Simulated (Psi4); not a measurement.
# A workflow on MgI2 (SMILES [I][Mg][I]), part 2 of 2

Psi4 1.11. The steps go on from the part before.

## Step 4: The vertical excitations at TD-B3LYP/def2-SVP (density fitting, core potential, save jk yes) (run 3)

run.py reads:

```python
import psi4

psi4.set_memory(1600000000)
psi4.set_num_threads(1)
psi4.set_output_file('i2mg.out', False)

geom = psi4.geometry("""
Mg    -0.002837    -0.001636    -0.000030
I     -0.013164    -0.018538     2.552450
I      0.019984     0.022481    -2.552371
""")

psi4.set_options({
    'basis': 'def2-SVP',
    'save_jk': True,
})

from psi4.driver.procrouting.response.scf_response import tdscf_excitations
e_tot, wfn = psi4.energy("B3LYP", return_wfn=True)
states = tdscf_excitations(wfn, states=6, tda=False)
for k, s in enumerate(states, 1):
    print(f"root {k}: {s['EXCITATION ENERGY'] * 27.211386:.4f} eV  f = {s['OSCILLATOR STRENGTH (LEN)']:.4f}  {s['SYMMETRY']}")
print(f'total energy {e_tot:.8f} hartree = {e_tot * 27.211386:.5f} eV')
```

On the command line:

```
$ python run.py
```

i2mg.out:

```text
Psi4 1.11 release

   => Loading Basis Set <=

    Name: DEF2-SVP
    Role: ORBITAL
    Keyword: BASIS

    !!!  WARNING: ECP capability is in beta. Please check occupations closely.  !!!

         ---------------------------------------------------------
                                   SCF
                              RKS Reference
                        1 Threads,   1525 MiB Core
         ---------------------------------------------------------

  ==> Geometry <==

    Molecular point group: cs
    Full point group: Cs

    Geometry (in Angstrom), charge = 0, multiplicity = 1:

       Center              X                  Y                   Z               Mass
    ------------   -----------------  -----------------  -----------------  -----------------
         MG           0.006590962284    -0.000063499730     0.000000000000    23.985041697000
         I            0.023986646973     2.552434074233     0.000000000000   126.904471900000
         I           -0.025232343857    -2.552422072736     0.000000000000   126.904471900000

  Running in cs symmetry.

  Rotational constants: A =  14780.94290  B =      0.01019  C =      0.01019 [cm^-1]
  Rotational constants: A = 443121520.30839  B =    305.60671  C =    305.60650 [MHz]
  Nuclear repulsion =  189.173007144960195

  Charge       = 0
  Multiplicity = 1
  Electrons    = 62
  Nalpha       = 31
  Nbeta        = 31

  ==> Algorithm <==

  SCF Algorithm Type is DF.
  DIIS enabled.
  MOM disabled.
  Fractional occupation disabled.
  Guess Type is SAD.
  Energy threshold   = 1.00e-06
  Density threshold  = 1.00e-06
  Integral threshold = 1.00e-12

  ==> Primary Basis <==

  Basis Set: DEF2-SVP
    Blend: DEF2-SVP
    Number of shells: 28
    Number of basis functions: 70
    Number of Cartesian functions: 75
    Spherical Harmonics?: true
    Max angular momentum: 2

  Core potential: DEF2-SVP
    Number of shells: 8
    Number of ECP primitives: 58
    Number of ECP core electrons: 56
    Max angular momentum: 3

  ==> DFT Potential <==

   => LibXC <=

    Version 7.1.2

   => Composite Functional: B3LYP <=

    B3LYP Hyb-GGA Exchange-Correlation Functional

    Deriv               =              1
    GGA                 =           TRUE
    Meta                =          FALSE

    Exchange Hybrid     =           TRUE
    MP2 Hybrid          =          FALSE

   => Exchange Functionals <=

    0.0800   Slater exchange
    0.7200         Becke 88

   => Exact (HF) Exchange <=

    0.2000               HF

   => Correlation Functionals <=

    0.1900   Vosko, Wilk & Nusair (VWN5_RPA)
    0.8100   Lee, Yang & Parr

   => LibXC Density Thresholds  <==

    XC_HYB_GGA_XC_B3LYP:  1.00E-15

   => Molecular Quadrature <=

    Radial Scheme          =       TREUTLER
    Pruning Scheme         =           NONE
    Nuclear Scheme         =       TREUTLER

    Blocking Scheme        =         OCTREE
    BS radius alpha        =              1
    Pruning alpha          =              1
    Radial Points          =             75
    Spherical Points       =            302
    Total Points           =          64202
    Total Blocks           =            620
    Max Points             =            255
    Max Functions          =             66
    Weights Tolerance      =       1.00E-15

   => Loading Basis Set <=

    Name: (DEF2-SVP AUX)
    Role: JKFIT
    Keyword: DF_BASIS_SCF

  ==> Integral Setup <==

  DFHelper Memory: AOs need 0.022 GiB; user supplied 1.025 GiB.
  SCF_SUBTYPE=INCORE selected. In-core MEM_DF algorithm will be used.
  Using in-core AOs.

  ==> MemDFJK: Density-Fitted J/K Matrices <==

    J tasked:                   Yes
    K tasked:                   Yes
    wK tasked:                   No
    Memory [MiB]:              1049
    Algorithm:                 Core
    Schwarz Cutoff:           1E-12
    Mask sparsity (%):       8.0408
    Fitting Condition:        1E-10

   => Auxiliary Basis Set <=

  Basis Set: (DEF2-SVP AUX)
    Blend: DEF2-UNIVERSAL-JKFIT
    Number of shells: 126
    Number of basis functions: 548
    Number of Cartesian functions: 755
    Spherical Harmonics?: true
    Max angular momentum: 5

  Cached 100.0% of DFT collocation blocks in 0.093 [GiB].

  Minimum eigenvalue in the overlap matrix is 1.2934253302E-02.
  Reciprocal condition number of the overlap matrix is 3.5446005871E-03.
    Using symmetric orthogonalization.

  ==> Pre-Iterations <==

  SCF Guess: Superposition of Atomic Densities via on-the-fly atomic UHF (no occupation information).

   -------------------------
    Irrep   Nso     Nmo
   -------------------------
     A'        49      49
     A"        21      21
   -------------------------
    Total      70      70
   -------------------------

  ==> Iterations <==

                           Total Energy        Delta E     RMS |[F,P]|

   @DF-RKS iter SAD:  -789.92427002678255   -7.89924e+02   0.00000e+00
   @DF-RKS iter   1:  -795.37367005416297   -5.44940e+00   1.41384e-02 DIIS/ADIIS
   @DF-RKS iter   2:  -795.22259622286219    1.51074e-01   1.73009e-02 DIIS/ADIIS
   @DF-RKS iter   3:  -795.74355822219582   -5.20962e-01   2.64228e-03 DIIS/ADIIS
   @DF-RKS iter   4:  -795.75990844137118   -1.63502e-02   8.49515e-04 DIIS/ADIIS
   @DF-RKS iter   5:  -795.76157324736914   -1.66481e-03   6.18790e-05 DIIS
   @DF-RKS iter   6:  -795.76158377477691   -1.05274e-05   3.84632e-06 DIIS
   @DF-RKS iter   7:  -795.76158380553670   -3.07598e-08   8.40985e-07 DIIS
  Energy and wave function converged.

  ==> Post-Iterations <==

   Electrons on quadrature grid:
      Ntotal   =   61.9999924640 ; deviation = -7.536e-06

    Orbital Energies [Eh]
    ---------------------

    Doubly Occupied:

       1Ap   -46.914543     2Ap    -6.832683     3Ap    -6.832683
       4Ap    -4.854290     5Ap    -4.854289     1App   -4.847561
       6Ap    -4.847561     2App   -4.847561     7Ap    -4.847561
       8Ap    -3.195787     3App   -1.942739     9Ap    -1.942739
      10Ap    -1.940325    11Ap    -1.903005    12Ap    -1.902747
       4App   -1.900554    13Ap    -1.900553     5App   -1.900532
      14Ap    -1.900532     6App   -1.894687     7App   -1.894687
      15Ap    -1.894668    16Ap    -1.894668    17Ap    -0.684218
      18Ap    -0.681820    19Ap    -0.340642    20Ap    -0.309374
       8App   -0.277053    21Ap    -0.277053     9App   -0.271394
      22Ap    -0.271394

    Virtual:

      23Ap    -0.078276    10App   -0.031876    24Ap    -0.031873
      25Ap     0.035324    26Ap     0.070191    11App    0.124687
      27Ap     0.124687    12App    0.139477    28Ap     0.139479
      29Ap     0.182207    30Ap     0.209036    13App    0.222227
      31Ap     0.222231    32Ap     0.366136    33Ap     0.389940
      14App    0.399777    34Ap     0.399780    15App    0.423549
      35Ap     0.423551    16App    0.433860    36Ap     0.433866
      17App    0.460091    37Ap     0.460097    38Ap     0.503658
      18App    0.503676    39Ap     0.537309    40Ap     0.550635
      41Ap     0.665990    19App    0.665991    42Ap     0.704942
      43Ap     0.856885    44Ap    18.595492    20App   18.595494
      45Ap    18.654757    21App   18.654758    46Ap    18.699444
      47Ap    18.834323    48Ap    55.900577    49Ap    56.113649

    Final Occupation by Irrep:
             Ap   App
    DOCC [    22,    9 ]
    NA   [    22,    9 ]
    NB   [    22,    9 ]

  @DF-RKS Final Energy:  -795.76158380553670

   => Energetics <=

    Nuclear Repulsion Energy =            189.1730071449601951
    One-Electron Energy =               -1693.2900146670135655
    Two-Electron Energy =                 757.8840547732007735
    DFT Exchange-Correlation Energy =     -49.5286310566840342
    Empirical Dispersion Energy =           0.0000000000000000
    VV10 Nonlocal Energy =                  0.0000000000000000
    Total Energy =                       -795.7615838055367021

Computation Completed

Properties will be evaluated at   0.000000,   0.000000,   0.000000 [a0]

Properties computed using the SCF density matrix

 Multipole Moments:

 ------------------------------------------------------------------------------------
     Multipole            Electronic (a.u.)      Nuclear  (a.u.)        Total (a.u.)
 ------------------------------------------------------------------------------------

 L = 1.  Multiply by 2.5417464519 to convert [e a0] to [Debye]
 Dipole X            :         -0.0815158            0.0906107            0.0090949
 Dipole Y            :          0.0007862           -0.0008730           -0.0000867
 Dipole Z            :          0.0000000            0.0000000            0.0000000
 Magnitude           :                                                    0.0090953

 ------------------------------------------------------------------------------------

	total time  =          2 seconds =       0.03 minutes

******************************************************************************************
**********                               WARNING                                **********
**********       The names of excited state variables changed between 1.5       **********
**********     and 1.6. For a quick solution, remove the symmetry specifier     **********
**********   from the variable name. For full details, see 'Notes on Psivars'   **********
**********                        in the documentation.                         **********
******************************************************************************************

         ---------------------------------------------------------
                         TDSCF excitation energies
         ---------------------------------------------------------

  ==> Options <==

     Residual threshold  : 1.0000e-04
     Initial guess       : denominators
     Reference           : RHF
     Solver type         : RPA (Hamiltonian)

  ==> Requested Excitations <==

      3 singlet states with Ap symmetry
      3 singlet states with App symmetry

  ==> Seeking the lowest 3 singlet states with Ap symmetry

                        Generalized Hamiltonian Solver

  ==> Options <==

    Max number of iterations        = 60
    Eigenvector tolerance           = 1.0000e-04
    Max number of expansion vectors = 600

  => Iterations <=
                              Max[D[value]]     Max[|R|]   # vectors
  HamiltonianSolver iter   1:   2.03867e-01  4.92640e-02     12
  HamiltonianSolver iter   2:   8.07630e-04  1.79937e-02     18
  HamiltonianSolver iter   3:   6.01462e-05  4.91053e-03     24
  HamiltonianSolver iter   4:   2.88774e-06  1.68270e-03     30
  HamiltonianSolver iter   5:   1.56013e-07  4.06780e-04     36
  HamiltonianSolver iter   6:   5.99438e-09  9.49004e-05     40      Converged

  ==> Seeking the lowest 3 singlet states with App symmetry

                        Generalized Hamiltonian Solver

  ==> Options <==

    Max number of iterations        = 60
    Eigenvector tolerance           = 1.0000e-04
    Max number of expansion vectors = 600

  => Iterations <=
                              Max[D[value]]     Max[|R|]   # vectors
  HamiltonianSolver iter   1:   2.05146e-01  4.46497e-02     12
  HamiltonianSolver iter   2:   5.05288e-04  1.23918e-02     18
  HamiltonianSolver iter   3:   2.99025e-05  2.18090e-03     24
  HamiltonianSolver iter   4:   3.17077e-07  5.84626e-04     30
  HamiltonianSolver iter   5:   1.61358e-08  8.86712e-05     34      Converged

******************************************************************************************
**********                               WARNING                                **********
**********  Length-gauge rotatory strengths are **NOT** gauge-origin invariant  **********
******************************************************************************************

                                    Excitation Energy         Total Energy        Oscillator Strength             Rotatory Strength
     #   Sym: GS->ES (Trans)        au              eV              au          au (length)    au (velocity)    au (length)    au (velocity)
    ---- -------------------- --------------- --------------- --------------- --------------- --------------- --------------- ---------------
     1     Ap->App (1 App)     0.15872         4.31889        -795.60287       0.0000          0.0000          0.0000         -0.0000
     2      Ap->Ap (1 Ap)      0.15872         4.31889        -795.60287       0.0000          0.0000          0.0000         -0.0000
     3     Ap->App (1 App)     0.16626         4.52418        -795.59532       0.0541          0.0506          0.0000         -0.0000
     4      Ap->Ap (1 Ap)      0.16626         4.52420        -795.59532       0.0541          0.0506          0.0000         -0.0000
     5      Ap->Ap (1 Ap)      0.20300         5.52380        -795.55859       0.0583          0.0692          0.0000         -0.0000
     6     Ap->App (1 App)     0.20464         5.56852        -795.55694       0.0000          0.0000          0.0000         -0.0000

Contributing excitations and de-excitations
Only contributions with abs(coeff) > 1.00e-01 will be printed:

Excited State    1 (1 App):   0.15872 au   287.07 nm f = 0.0000
  Sums of squares: Xssq =  1.000345e+00; Yssq =  3.449472e-04; Xssq - Yssq =  1.000000e+00
      9app  ->  23ap    -0.998772 (99.755%)

Excited State    2 (1 Ap):   0.15872 au   287.07 nm f = 0.0000
  Sums of squares: Xssq =  1.000345e+00; Yssq =  3.450053e-04; Xssq - Yssq =  1.000000e+00
     22ap  ->  23ap    -0.998770 (99.754%)

Excited State    3 (1 App):   0.16626 au   274.05 nm f = 0.0541
  Sums of squares: Xssq =  1.000515e+00; Yssq =  5.145799e-04; Xssq - Yssq =  1.000000e+00
      8app  ->  23ap    -0.998634 (99.727%)

Excited State    4 (1 Ap):   0.16626 au   274.05 nm f = 0.0541
  Sums of squares: Xssq =  1.000515e+00; Yssq =  5.147012e-04; Xssq - Yssq =  1.000000e+00
     21ap  ->  23ap    -0.998632 (99.727%)

Excited State    5 (1 Ap):   0.20300 au   224.45 nm f = 0.0583
  Sums of squares: Xssq =  1.000392e+00; Yssq =  3.919341e-04; Xssq - Yssq =  1.000000e+00
     20ap  ->  23ap     0.757918 (57.444%)
     22ap  ->  24ap    -0.460081 (21.167%)
      9app  ->  10app     0.460672 (21.222%)

Excited State    6 (1 App):   0.20464 au   222.65 nm f = 0.0000
  Sums of squares: Xssq =  1.000045e+00; Yssq =  4.512250e-05; Xssq - Yssq =  1.000000e+00
     22ap  ->  10app     0.707947 (50.119%)
      9app  ->  24ap     0.704475 (49.629%)

******************************************************************************************
**********                               WARNING                                **********
**********       The names of excited state variables changed between 1.5       **********
**********     and 1.6. For a quick solution, remove the symmetry specifier     **********
**********   from the variable name. For full details, see 'Notes on Psivars'   **********
**********                        in the documentation.                         **********
******************************************************************************************
```

Standard output:

```text
root 1: 4.3189 eV  f = 0.0000  App
root 2: 4.3189 eV  f = 0.0000  Ap
root 3: 4.5242 eV  f = 0.0541  App
root 4: 4.5242 eV  f = 0.0541  Ap
root 5: 5.5238 eV  f = 0.0583  Ap
root 6: 5.5685 eV  f = 0.0000  App
total energy -795.76158381 hartree = -21653.77562 eV
```

Wall time 13 s (1 thread of AMD EPYC 7B13 (Zen 3), shared host); peak memory 0.32 GiB.

The roots found:

```
excited state  energy (eV)  strength  label
            1        4.319    0.0000  App 1
            2        4.319    0.0000   Ap 1
            3        4.524    0.0541  App 1
            4        4.524    0.0541   Ap 1
            5        5.524    0.0583   Ap 1
            6        5.569    0.0000  App 1
```

## Step 5: What came out

What follows sums up all 2 parts.

| quantity | value |
| --- | --- |
| run 1, B3LYP-D4/def2-SVP: total energy at the end | -795.76595 Eh |
| run 1, B3LYP-D4/def2-SVP: dipole moment | 0.02 D |
| run 1, B3LYP-D4/def2-SVP: HOMO energy | -7.39 eV |
| run 1, B3LYP-D4/def2-SVP: LUMO energy | -2.13 eV |
| run 1, B3LYP-D4/def2-SVP: HOMO–LUMO gap | 5.26 eV |
| run 1, B3LYP-D4/def2-SVP: dispersion energy | -11.47 kJ/mol |
| run 2, B3LYP-D4/def2-SVP: dipole moment | 0.00 D |
| run 2, B3LYP-D4/def2-SVP: lowest harmonic wavenumber | 93 cm⁻¹ |
| run 2, B3LYP-D4/def2-SVP: highest harmonic wavenumber | 456 cm⁻¹ |
| run 2, B3LYP-D4/def2-SVP: zero-point energy | 4.7 kJ/mol |
| run 2, B3LYP-D4/def2-SVP: ideal-gas entropy at 298.15 K (symmetry number 2 as used) | 73.9 cal/(mol K) |
| run 3, TD-B3LYP/def2-SVP: ground-state or mean-field energy | -795.76158 Eh |
| run 3, TD-B3LYP/def2-SVP: dipole moment (B3LYP Kohn–Sham density) | 0.02 D |
| run 3, TD-B3LYP/def2-SVP: HOMO energy (B3LYP Kohn–Sham orbitals) | -7.39 eV |
| run 3, TD-B3LYP/def2-SVP: LUMO energy (B3LYP Kohn–Sham orbitals) | -2.13 eV |
| run 3, TD-B3LYP/def2-SVP: HOMO–LUMO gap (B3LYP Kohn–Sham orbitals) | 5.26 eV |
| run 3, TD-B3LYP/def2-SVP: lowest excitation energy | 4.32 eV |

What this shows: The optimisation (run 1, B3LYP-D4/def2-SVP) took 4 steps and changed the energy by -0.012 eV. All 4 modes (run 2, B3LYP-D4/def2-SVP) are real, so the shape is a minimum at this level. The brightest of the 6 transitions from the ground state lies at 4.52 eV (274 nm, f = 0.108, degenerate roots summed); the lowest, at 4.32 eV, has f = 0.000.
